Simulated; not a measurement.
# MgCdF4: the cell at several levels of theory

Cell and atoms of MgCdF4 in the fluorite host structure are relaxed in turn with PBE, r2SCAN and PBEsol. This is a trial cell built on a prototype, not taken from a measured structure, and it needn't be the compound's ground state.

Code: an electronic-structure code. PAW datasets, plane waves, zero pressure. The cell comes from a prototype generator: it can be a known phase or a hypothetical one. Spin polarisation is off.

## Step 1: The cell

This is the cell as the run starts from it, not yet at rest; its lengths are not the crystal's.

It is tetragonal, P4/mmm (No. 123); conventional cell a = 3.544 Å, c = 5.012 Å, 10.49 Å³ an atom. Cd has 8 F at 2.17 Å; F has 2 Mg at 2.17 Å and 2 Cd at 2.17 Å; Mg has 8 F at 2.17 Å.

Structure file:

```cif
data_structure
_symmetry_space_group_name_H-M 'P 1'
_symmetry_Int_Tables_number 1
_cell_length_a 3.5441
_cell_length_b 3.5441
_cell_length_c 5.0121
_cell_angle_alpha 90.000
_cell_angle_beta 90.000
_cell_angle_gamma 90.000
_cell_volume 62.95
loop_
_atom_site_label
_atom_site_type_symbol
_atom_site_fract_x
_atom_site_fract_y
_atom_site_fract_z
_atom_site_occupancy
Cd1 Cd 0.00000 0.00000 0.00000 1
F1 F 0.00000 0.50000 0.75000 1
F2 F 0.00000 0.50000 0.25000 1
Mg1 Mg 0.50000 0.50000 0.50000 1
F3 F 0.50000 0.00000 0.25000 1
F4 F 0.50000 0.00000 0.75000 1
```

## Step 2: PBE: cell and atoms

input.yaml reads:

```yaml
crystal:
  lattice:
    - [3.54407956, 0.0, 0.0]
    - [0.0, 3.54407956, 0.0]
    - [0.0, 0.0, 5.01208537]
  atoms:
    - { symbol: Cd, position: [0.0, 0.0, 0.0] }
    - { symbol: F, position: [0.0, 0.5, 0.75] }
    - { symbol: F, position: [0.0, 0.5, 0.25] }
    - { symbol: Mg, position: [0.5, 0.5, 0.5] }
    - { symbol: F, position: [0.5, 0.0, 0.25] }
    - { symbol: F, position: [0.5, 0.0, 0.75] }
kpoints:
  mp_grid: { grid: [6, 6, 6] }
hamiltonian:
  xc: pbe
scf:
  occupations: { method: fermi_dirac, width: 0.02 }
relax:
  f_tol: 0.005
  cell: {}
output:
  write_density: true
  write_potential: true
  elf: true
  volumetric_format: npy
```

On the command line:

```sh
dft run input.yaml --threads 4 --pin off --max-ram 6451MiB --backend cpu --events-out ev --progress --plain --runs-dir out
```

Output:

```text
Warning: RAYON_NUM_THREADS=4 ignored (pool sized by the plan → 4); use --threads N
Engine: dft, x86_64-unknown-linux-gnu
Pseudopotentials: kind: paw
Pseudopotential: Cd, paw, valence charge 20, recommended cutoff 420 eV (normal), Cd.paw
Pseudopotential: F, paw, valence charge 7, recommended cutoff 420 eV (normal), F.paw
Pseudopotential: Mg, paw, valence charge 10, recommended cutoff 420 eV (normal), Mg.paw
Functional definition: PBE
  parameter kappa = 0.804
  parameter beta = 0.06672455060314922
  exchange = pbe_x(kappa = kappa, mu = beta*pi^2/3)
  correlation = pbe_c(beta = beta)
Crystal: 6 atoms, lattice volume = 62.954 Å³
Basis set: ecut = 420 eV, 1245 PW (Γ), exchange–correlation on 48×48×72 points (8 copies of the dense FFT grid, shifted against one another)
Bands: 35, of which v1, the nominal top of the filled ones, is band 29 counted from 1 (28 counted from 0)
Symmetry: 16 space group operations
Space group: P4/mmm (ITA 123), of the structure as read, at distance tolerance 4.0e-5 Å
k-points: 40 of 216
Non-local potential: Cd, projectors of the file, l = 0: 3, l = 1: 2, l = 2: 2, l = 3: 1
Non-local potential: F, projectors of the file, l = 0: 2, l = 1: 2, l = 2: 1
Non-local potential: Mg, projectors of the file, l = 0: 3, l = 1: 2, l = 2: 1
PAW form: soft (Blöchl's): semilocal exchange-correlation on the pseudo side does not see the compensation charge
PAW one-centre angular grid: Cd, 590 points (default); XC on 64 Gauss nodes
PAW one-centre angular grid: F, 110 points (default); XC on 64 Gauss nodes
PAW one-centre angular grid: Mg, 110 points (default); XC on 64 Gauss nodes
Initial density: superposition of atomic densities (neutral atoms: chi_scale 0, normalization atom), corrected by the library's trained network
Initial wavefunctions: pseudopotential atomic-orbital guess
Functional: x = pbe(κ = 0.804, μ = 0.2195149727645171), c = pbe(β = 0.06672455060314922)
SCF iter   1: F=—  HF=-13416.122945 eV  |F-HF|=—  |Δ(HF+E_count)|=         —  Δρ=1.61e-3  dr2=1.31e-3  ethr=1.77e-3  ⟨swp⟩=6.0  Hψ=5301  notcnv=0
preconditioner: auto → Resta (q_TF=auto, 2.691 Å⁻¹)  ε∞=3.8  [insulator: Δε(μ)=4.501 eV  Ē_g=18.094 eV  σ=0.020 eV  W_gap=1.00  n_scr=20 (ndim 8)  ℏωp=30.3 eV  f_vac=0.098  D(μ)=0.00/eV (n_scr^D=0)  ε∞_Penn≈3.8]
SCF iter   2: F=—  HF=-13416.123739 eV  |F-HF|=—  |Δ(HF+E_count)|=   7.94e-4  Δρ=6.77e-4  dr2=3.51e-4  ethr=2.26e-6  ⟨swp⟩=3.0  Hψ=3332  notcnv=0  defer=70
SCF iter   3: F=—  HF=-13416.123942 eV  |F-HF|=—  |Δ(HF+E_count)|=   2.03e-4  Δρ=3.84e-4  dr2=5.93e-5  ethr=6.04e-7  ⟨swp⟩=2.0  Hψ=2142  notcnv=0  defer=70
SCF iter   4: F=—  HF=-13416.124134 eV  |F-HF|=—  |Δ(HF+E_count)|=   1.91e-4  Δρ=7.60e-5  dr2=4.68e-6  ethr=1.02e-7  ⟨swp⟩=2.0  Hψ=2049  notcnv=0  defer=70
SCF iter   5: F=—  HF=-13416.124139 eV  |F-HF|=—  |Δ(HF+E_count)|=   5.37e-6  Δρ=3.12e-5  dr2=7.88e-7  ethr=8.06e-9  ⟨swp⟩=2.0  Hψ=1997  notcnv=0  defer=70
SCF iter   6: F=-13416.124140 eV  HF=-13416.124140 eV  |F-HF|=4.48e-8  |Δ(HF+E_count)|=   1.12e-6  Δρ=1.07e-5  dr2=5.22e-8  ethr=1.72e-10  ⟨swp⟩=6.2  Hψ=9203  notcnv=0
SCF 1 converged in 6 iterations: F = -13416.124140 eV  dr2 = 5.22e-8
relax step   1: F+E_penalty+E_count = -13416.12414015 eV  Δ(F+E_penalty+E_count) = +0.000e0 eV  max|allowed force component| = 1.839e0 eV/Å  Δτ_max = 0.0000 Å  P = +23.525 GPa  Ω = 62.954 Å³  (6 SCF iters, dr2 threshold 1.00e-7 eV, accepted)
Crystal: 6 atoms, lattice volume = 69.215 Å³
Basis set: ecut = 420 eV, 1337 PW (Γ), exchange–correlation on 48×48×72 points (8 copies of the dense FFT grid, shifted against one another)
Initial density: handed on by an earlier stage of this run
Initial wavefunctions: those handed on with the density
iter 1 solved again at ethr=3.03e-4 eV; its pass at ethr=3.10e-3 eV (dr2=1.75e-1 eV) is discarded
SCF iter   1: F=—  HF=-13416.997539 eV  |F-HF|=—  |Δ(HF+E_count)|=         —  Δρ=1.67e-2  dr2=1.72e-1  ethr=3.03e-4  ⟨swp⟩=1.7  Hψ=6568  notcnv=0
preconditioner: auto → Resta (q_TF=auto, 2.649 Å⁻¹)  ε∞=3.9  [insulator: Δε(μ)=4.061 eV  Ē_g=17.113 eV  σ=0.020 eV  W_gap=1.00  n_scr=20 (ndim 8)  ℏωp=28.9 eV  f_vac=0.124  D(μ)=0.00/eV (n_scr^D=0)  ε∞_Penn≈3.9]
SCF iter   2: F=—  HF=-13416.939427 eV  |F-HF|=—  |Δ(HF+E_count)|=   5.81e-2  Δρ=7.83e-3  dr2=3.59e-2  ethr=2.96e-4  ⟨swp⟩=2.0  Hψ=2318  notcnv=0
SCF iter   3: F=—  HF=-13416.926840 eV  |F-HF|=—  |Δ(HF+E_count)|=   1.26e-2  Δρ=2.20e-3  dr2=3.82e-3  ethr=6.19e-5  ⟨swp⟩=2.1  Hψ=2492  notcnv=0  defer=69
SCF iter   4: F=—  HF=-13416.926460 eV  |F-HF|=—  |Δ(HF+E_count)|=   3.80e-4  Δρ=5.62e-4  dr2=2.34e-4  ethr=6.59e-6  ⟨swp⟩=2.0  Hψ=2219  notcnv=0  defer=69
SCF iter   5: F=—  HF=-13416.927686 eV  |F-HF|=—  |Δ(HF+E_count)|=   1.23e-3  Δρ=2.17e-4  dr2=2.12e-5  ethr=4.03e-7  ⟨swp⟩=2.0  Hψ=2270  notcnv=0  defer=69
SCF iter   6: F=—  HF=-13416.927720 eV  |F-HF|=—  |Δ(HF+E_count)|=   3.43e-5  Δρ=1.68e-4  dr2=1.22e-5  ethr=3.65e-8  ⟨swp⟩=2.0  Hψ=2252  notcnv=0  defer=69
SCF iter   7: F=-13416.927722 eV  HF=-13416.927721 eV  |F-HF|=7.87e-7  |Δ(HF+E_count)|=   1.57e-6  Δρ=2.39e-5  dr2=2.22e-7  ethr=1.03e-9  ⟨swp⟩=6.8  Hψ=9655  notcnv=0
SCF 2 converged in 7 iterations: F = -13416.927722 eV  dr2 = 2.22e-7
relax step   2: F+E_penalty+E_count = -13416.92772220 eV  Δ(F+E_penalty+E_count) = -8.036e-1 eV  max|allowed force component| = 1.159e-2 eV/Å  Δτ_max = 0.0930 Å  P = +4.179 GPa  Ω = 69.215 Å³  energy of the carried Pulay correction = -2.838e-2 eV  (7 SCF iters, dr2 threshold 6.00e-7 eV, accepted)
Crystal: 6 atoms, lattice volume = 70.703 Å³
Basis set: ecut = 420 eV, 1393 PW (Γ), exchange–correlation on 48×48×72 points (8 copies of the dense FFT grid, shifted against one another)
iter 1 solved again at ethr=1.29e-5 eV; its pass at ethr=3.10e-3 eV (dr2=7.48e-3 eV) is discarded
SCF iter   1: F=—  HF=-13416.955101 eV  |F-HF|=—  |Δ(HF+E_count)|=         —  Δρ=3.48e-3  dr2=7.49e-3  ethr=1.29e-5  ⟨swp⟩=2.1  Hψ=7040  notcnv=0
preconditioner: auto → Resta (q_TF=auto, 2.640 Å⁻¹)  ε∞=3.8  [insulator: Δε(μ)=3.923 eV  Ē_g=16.971 eV  σ=0.020 eV  W_gap=1.00  n_scr=20 (ndim 8)  ℏωp=28.6 eV  f_vac=0.118  D(μ)=0.00/eV (n_scr^D=0)  ε∞_Penn≈3.8]
SCF iter   2: F=—  HF=-13416.953027 eV  |F-HF|=—  |Δ(HF+E_count)|=   2.07e-3  Δρ=1.81e-3  dr2=1.69e-3  ethr=1.29e-5  ⟨swp⟩=2.0  Hψ=2317  notcnv=0
SCF iter   3: F=—  HF=-13416.952614 eV  |F-HF|=—  |Δ(HF+E_count)|=   4.13e-4  Δρ=4.77e-4  dr2=2.00e-4  ethr=2.91e-6  ⟨swp⟩=2.0  Hψ=2238  notcnv=0
SCF iter   4: F=—  HF=-13416.953538 eV  |F-HF|=—  |Δ(HF+E_count)|=   9.23e-4  Δρ=2.08e-4  dr2=2.72e-5  ethr=3.45e-7  ⟨swp⟩=2.0  Hψ=2159  notcnv=0
SCF iter   5: F=—  HF=-13416.953544 eV  |F-HF|=—  |Δ(HF+E_count)|=   6.26e-6  Δρ=8.65e-5  dr2=3.96e-6  ethr=4.68e-8  ⟨swp⟩=2.0  Hψ=2210  notcnv=0
SCF iter   6: F=-13416.953550 eV  HF=-13416.953550 eV  |F-HF|=5.60e-7  |Δ(HF+E_count)|=   5.36e-6  Δρ=1.65e-5  dr2=2.11e-7  ethr=1.03e-9  ⟨swp⟩=6.8  Hψ=9846  notcnv=0
SCF 3 converged in 6 iterations: F = -13416.953550 eV  dr2 = 2.11e-7
relax step   3: F+E_penalty+E_count = -13416.95355010 eV  Δ(F+E_penalty+E_count) = -2.583e-2 eV  max|allowed force component| = 2.507e-3 eV/Å  Δτ_max = 0.0044 Å  P = +0.964 GPa  Ω = 70.703 Å³  energy of the carried Pulay correction = -3.473e-2 eV  (6 SCF iters, dr2 threshold 6.00e-7 eV, accepted)
[... from here on, the SCF cycles and remarks between the steps are left out ...]
relax step   4: F+E_penalty+E_count = -13416.95456853 eV  Δ(F+E_penalty+E_count) = -1.018e-3 eV  max|allowed force component| = 6.622e-3 eV/Å  Δτ_max = 0.0018 Å  P = +0.112 GPa  Ω = 71.198 Å³  energy of the carried Pulay correction = -3.681e-2 eV  (5 SCF iters, dr2 threshold 6.00e-7 eV, accepted)
relax step   5: F+E_penalty+E_count = -13416.95433174 eV  Δ(F+E_penalty+E_count) = +2.368e-4 eV  max|allowed force component| = 1.093e-3 eV/Å  Δτ_max = 0.0006 Å  P = +0.002 GPa  Ω = 71.265 Å³  energy of the carried Pulay correction = -3.709e-2 eV  (5 SCF iters, dr2 threshold 5.42e-8 eV, accepted)
relax step   6: F+E_penalty+E_count = -13417.03942921 eV  Δ(F+E_penalty+E_count) = -8.510e-2 eV  max|allowed force component| = 5.811e-3 eV/Å  Δτ_max = 0.0000 Å  P = +2.076 GPa  Ω = 71.265 Å³  stress off target by 2.41e0 GPa  SCF on the basis re-selected at this cell (its energy is not comparable with the rows above)  (8 SCF iters)
relax step   7: F+E_penalty+E_count = -13417.04288873 eV  Δ(F+E_penalty+E_count) = -3.460e-3 eV  max|allowed force component| = 6.969e-4 eV/Å  Δτ_max = 0.0017 Å  P = +0.370 GPa  Ω = 72.421 Å³  energy of the carried Pulay correction = -5.411e-3 eV  (6 SCF iters, dr2 threshold 6.00e-7 eV, accepted)
relax step   8: F+E_penalty+E_count = -13417.04183386 eV  Δ(F+E_penalty+E_count) = +1.055e-3 eV  max|allowed force component| = 3.038e-4 eV/Å  Δτ_max = 0.0003 Å  P = -0.007 GPa  Ω = 72.689 Å³  energy of the carried Pulay correction = -6.774e-3 eV  (5 SCF iters, dr2 threshold 4.58e-7 eV, accepted)
relax step   9: F+E_penalty+E_count = -13417.04881617 eV  Δ(F+E_penalty+E_count) = -6.982e-3 eV  max|allowed force component| = 8.475e-5 eV/Å  Δτ_max = 0.0000 Å  P = +0.045 GPa  Ω = 72.689 Å³  stress off target by 5.05e-2 GPa  SCF on the basis re-selected at this cell (its energy is not comparable with the rows above)  (6 SCF iters)
relax step  10: F+E_penalty+E_count = -13417.04867976 eV  Δ(F+E_penalty+E_count) = +1.364e-4 eV  max|allowed force component| = 5.034e-5 eV/Å  Δτ_max = 0.0001 Å  P = +0.001 GPa  Ω = 72.721 Å³  energy of the carried Pulay correction = -1.414e-4 eV  (5 SCF iters, dr2 threshold 6.37e-9 eV, accepted)
iter 1 solved again at ethr=8.98e-8 eV; its pass at ethr=3.10e-3 eV (dr2=5.21e-5 eV) is discarded
SCF iter   1: F=—  HF=-13417.049165 eV  |F-HF|=—  |Δ(HF+E_count)|=         —  Δρ=1.04e-5  dr2=1.63e-8  ethr=8.98e-8  ⟨swp⟩=3.1  Hψ=9025  notcnv=0
eigensolver tolerance schedule: the retry pair's looser diagonalisation over-reported the residual by 3197.11 of it (diagonalisation noise at 0.10 of the residual, at the tolerance the schedule requests for it); recorded, not acted on — ethr = c·dr2/N_el stays at c = 1.0e-1
preconditioner: auto → Resta (q_TF=auto, 2.627 Å⁻¹)  ε∞=3.8  [insulator: Δε(μ)=3.804 eV  Ē_g=16.733 eV  σ=0.020 eV  W_gap=1.00  n_scr=20 (ndim 8)  ℏωp=28.2 eV  f_vac=0.120  D(μ)=0.00/eV (n_scr^D=0)  ε∞_Penn≈3.8]
SCF iter   2: F=—  HF=-13417.048809 eV  |F-HF|=—  |Δ(HF+E_count)|=   3.57e-4  Δρ=4.02e-6  dr2=5.16e-9  ethr=2.81e-11  ⟨swp⟩=3.0  Hψ=3386  notcnv=0
SCF iter   3: F=—  HF=-13417.048809 eV  |F-HF|=—  |Δ(HF+E_count)|=   5.78e-9  Δρ=2.49e-6  dr2=1.64e-9  ethr=8.89e-12  ⟨swp⟩=2.6  Hψ=2143  notcnv=0
SCF iter   4: F=—  HF=-13417.048809 eV  |F-HF|=—  |Δ(HF+E_count)|=   5.82e-9  Δρ=5.26e-7  dr2=2.04e-10  ethr=2.82e-12  ⟨swp⟩=2.0  Hψ=2337  notcnv=0
SCF iter   5: F=-13417.048809 eV  HF=-13417.048809 eV  |F-HF|=1.09e-10  |Δ(HF+E_count)|=  6.73e-11  Δρ=2.94e-7  dr2=2.88e-11  ethr=1.00e-12  ⟨swp⟩=6.0  Hψ=6345  notcnv=0
SCF 11 converged in 5 iterations: F = -13417.048809 eV  dr2 = 2.88e-11
relax step  11: F+E_penalty+E_count = -13417.04880855 eV  Δ(F+E_penalty+E_count) = -1.288e-4 eV  max|allowed force component| = 4.302e-5 eV/Å  Δτ_max = 0.0000 Å  P = +0.002 GPa  Ω = 72.721 Å³  stress off target by 3.55e-3 GPa  SCF on the basis re-selected at this cell (its energy is not comparable with the rows above)  (5 SCF iters)
basis re-selected at this cell: Δ(F+E_penalty+E_count) = -1.288e-4 eV, ΔP = +0.001 GPa vs the last step (what re-selecting the basis moved, of the pressure what is left beyond the Pulay correction that the steps carried, after the strain that the cell walked since its last selection, with what the two solves' SCF thresholds leave and, on support functions, any second-order correction that the steps lacked; it is no measure of the basis error at this ecutwfc). This SCF's stress stands 3.55e-3 GPa from its target on what of the cell is left free (relax.cell.stress_tol is 5.00e-2 GPa) and its largest allowed force component is 4.30e-5 eV/Å (relax.f_tol is 5.00e-3 eV/Å): within both
SCF converged after 5 iterations
Free energy (F): -13417.048809 eV
Harris-Foulkes:  -13417.048809 eV  (|F-HF|=1.09e-10)
Internal energy: -13417.048809 eV  (E = F + TS)
E sigma→0 (E₀):  -13417.048809 eV
Fermi energy:    6.951882 eV
--- Per-component energies (eV) ---
  E_band       = -899.168757
  E_kinetic    = 1410.068024
  E_local      = -6909.536091  (includes V_loc(G=0)·N_el)
  E_nonlocal   = 425.654043
  E_hartree    = 2841.493780
  E_xc         = -525.075584
  E_vxc        = -668.279337  (∫ρ·V_xc dr)
  E_paw        = -5182.332810  (= ΣΔE_a)
  E_vpaw       = -840.071331  (= ΣTr[D̂ρ^β])
  E_aug_tail   = 0.008276  (compensation charges beyond the density's cutoff)
  E_ewald      = -5477.328446
  E_smearing   = -0.000000  (= −TS)
  E_closure    = 0.000000  (closes the sum)
  Σ components = -13417.048809   (vs F -13417.048809, Δ=0.00e0)
--- Forces (eV/Å), atoms counted from 1 ---
  atom   1  Cd    -0.00000000    -0.00000000     0.00000000
  atom   2  F      0.00000000    -0.00000000    -0.00004302
  atom   3  F     -0.00000000     0.00000000     0.00004302
  atom   4  Mg     0.00000000    -0.00000000     0.00000000
  atom   5  F      0.00000000    -0.00000000     0.00004302
  atom   6  F     -0.00000000     0.00000000    -0.00004302
  max |Σ_I F_I| component: 1.73e-18 eV/Å
--- Stress (GPa, compression-positive) ---
        0.003552      -0.000000      -0.000000
       -0.000000       0.003552      -0.000000
       -0.000000      -0.000000      -0.001597
  P = ⅓ Tr σ = 0.0018 GPa (0.018 kbar)
--- Band table (eV; the first three rows and the last of 40) ---
  k-point 0: bands = ["-93.5543", "-67.4493", "-54.6754", "-54.6754", "-54.6358", "-34.2159", "-34.1959", "-34.1959", "-16.0053", "-15.4608", "-15.0874", "-14.6808", "-0.3248", "-0.3248", "-0.2881", "-0.1869", "0.4803", "1.3224", "1.9013", "1.9013", "3.3025", "3.3025", "3.6041", "3.9923", "4.0992", "4.0992", "4.5582", "4.8352", "4.8352", "8.8498", "14.7022", "15.3771", "16.7243", "17.9399", "17.9399"]
  k-point 1: bands = ["-93.5543", "-67.4493", "-54.6754", "-54.6754", "-54.6358", "-34.2159", "-34.1959", "-34.1959", "-15.9758", "-15.4946", "-15.0655", "-14.7053", "-0.3426", "-0.3426", "-0.2384", "-0.1100", "0.4803", "1.3969", "1.9784", "1.9784", "3.2324", "3.2324", "3.4850", "3.6908", "4.1386", "4.1386", "4.6136", "4.7941", "4.7941", "9.1654", "13.9525", "15.5087", "17.5735", "17.9994", "18.0438"]
  k-point 2: bands = ["-93.5543", "-67.4493", "-54.6754", "-54.6754", "-54.6358", "-34.2160", "-34.1959", "-34.1959", "-15.8994", "-15.5796", "-15.0093", "-14.7667", "-0.3763", "-0.3763", "-0.1328", "0.0455", "0.4804", "1.6538", "2.1599", "2.1599", "3.0205", "3.0677", "3.0677", "3.2670", "4.2269", "4.2269", "4.6979", "4.6979", "4.6990", "9.8711", "12.8569", "15.8683", "17.1980", "18.2764", "18.2764"]
  k-point 39: bands = ["-93.5542", "-67.4491", "-54.6772", "-54.6772", "-54.6354", "-34.2140", "-34.2008", "-34.2008", "-15.3854", "-15.3854", "-15.1710", "-15.1710", "-0.2133", "0.0908", "0.2257", "0.2257", "0.3080", "1.1301", "1.3438", "1.6375", "2.2541", "3.2640", "3.2640", "3.2774", "3.2774", "4.3603", "4.4956", "4.5435", "5.0460", "12.9319", "16.1566", "16.1566", "16.3647", "16.4566", "16.8588"]
--- Relaxed structure (8 steps of the walk, 8 accepted, 3 SCFs on fresh bases) ---
  F+E_penalty+E_count = -13417.04880855 eV   max|allowed force component| = 4.302e-5 eV/Å   (the final SCF, on the basis selected at the relaxed cell)
  cell:  # Å, volume = 72.7214 Å³
    - [3.694312191166473, -3.7533311370849203e-34, -1.0509744142762736e-33]
    - [-2.037522617274671e-34, 3.694312191166473, -1.286856389857687e-34]
    - [-1.6076212113332987e-33, -1.8198897557753273e-34, 5.328378006880536]
  atoms:
    - { symbol: Cd, position: [-1.653496249352407e-32, -2.285971198244577e-34, -4.578722086746201e-19] }
    - { symbol: F, position: [3.1740527444460855e-33, 0.49999999999999994, 0.7314786199790584] }
    - { symbol: F, position: [3.221602274970124e-33, 0.49999999999999994, 0.26852138002094145] }
    - { symbol: Mg, position: [0.49999999999999994, 0.49999999999999994, 0.49999999999999994] }
    - { symbol: F, position: [0.49999999999999994, -1.154550116511021e-34, 0.2685213800209415] }
    - { symbol: F, position: [0.49999999999999994, -1.0526585369177552e-34, 0.7314786199790584] }
```

It took 8.4 s on 4 threads of Intel Xeon 6975P-C (Granite Rapids), shared host; peak memory 0.47 GiB.

Step by step:

```csv
step,energy change (meV/atom),largest force (eV/Å),pressure (GPa),volume (Å³/atom)
1,0.0,1.8388,23.53,10.492
2,-133.9,0.0116,4.18,11.536
3,-138.2,0.0025,0.96,11.784
4,-138.4,0.0066,0.11,11.866
5,-138.4,0.0011,0.00,11.878
6,-152.5,0.0058,2.08,11.878
7,-153.1,0.0007,0.37,12.070
8,-152.9,0.0003,-0.01,12.115
9,-154.1,0.0001,0.05,12.115
10,-154.1,0.0001,0.00,12.120
11,-154.1,0.0000,0.00,12.120
```

Steps 6, 9 solve the same cell on a plane-wave basis chosen anew, so the energy can jump there without a move.

The table lists every geometry solved, with passes on a fresh basis, whose energies don't compare exactly with the rows above.

```
                       before   after    change
                a (Å)   3.544   3.694   +4.24 %
                c (Å)   5.012   5.328   +6.31 %
     volume (Å³/atom)  10.492  12.120  +15.51 %
shortest distance (Å)   2.170   2.221   +2.34 %
          space group  P4/mmm  P4/mmm      same
```

Density in a lattice plane of the grid's cell (edges 3.69 and 5.33 Å, at 0.500 of the third edge), which holds F and Mg.

Ten even steps from ' ' (0.01 e/Å³) to '@' (25.58 e/Å³):
```
                                
                                
                                
::..                          ..
==--..                      ..--
==--..                      ..--
::..                          ..
                ..              
            ..==**==..          
            ::##@@##::          
            ..==**==..          
                ..              
::..                          ..
==--..                      ..--
==--..                      ..--
::..                          ..
                                
                                
                                
                                
```
Columns run along the first of these edges and rows up along the second, over one cell in 16 and 20 even steps from the bottom left corner. Atoms in the plane (fractional): F at (0.00, 0.73), F at (0.00, 0.27), Mg at (0.50, 0.50).

ELF in the same plane.

Ten even steps from ' ' (0.00) to '@' (0.81):
```
......                      ....
****++--..              ..--++**
@@@@%%**--..          ..--**%%@@
@@@@@@%%**::          ::**%%@@@@
**%%@@@@##--          --##@@@@%%
**%%@@@@##::          ::##@@@@%%
@@@@@@%%++    ......    ++%%@@@@
@@@@%%++..  ::======::  ..++%%@@
==----..  ..==========..  ..----
          ::++--::--++::        
==----..  ..==========..  ..----
@@@@%%++..  ::======::  ..++%%@@
@@@@@@%%++    ......    ++%%@@@@
**%%@@@@##::          ::##@@@@%%
**%%@@@@##--          --##@@@@%%
@@@@@@%%**::          ::**%%@@@@
@@@@%%**--..          ..--**%%@@
****++--..              ..--++**
......                      ....
                                
```
Columns run along the first of these edges and rows up along the second, over one cell in 16 and 20 even steps from the bottom left corner. Atoms in the plane (fractional): F at (0.00, 0.73), F at (0.00, 0.27), Mg at (0.50, 0.50).

Both are smooth fields of the valence electrons: close to the nuclei they are not physical.

The highest ELF values outside the cores: 0.83 in the shell around F, 0.5 Å from F.

(Part 1 of 3 ends here.)
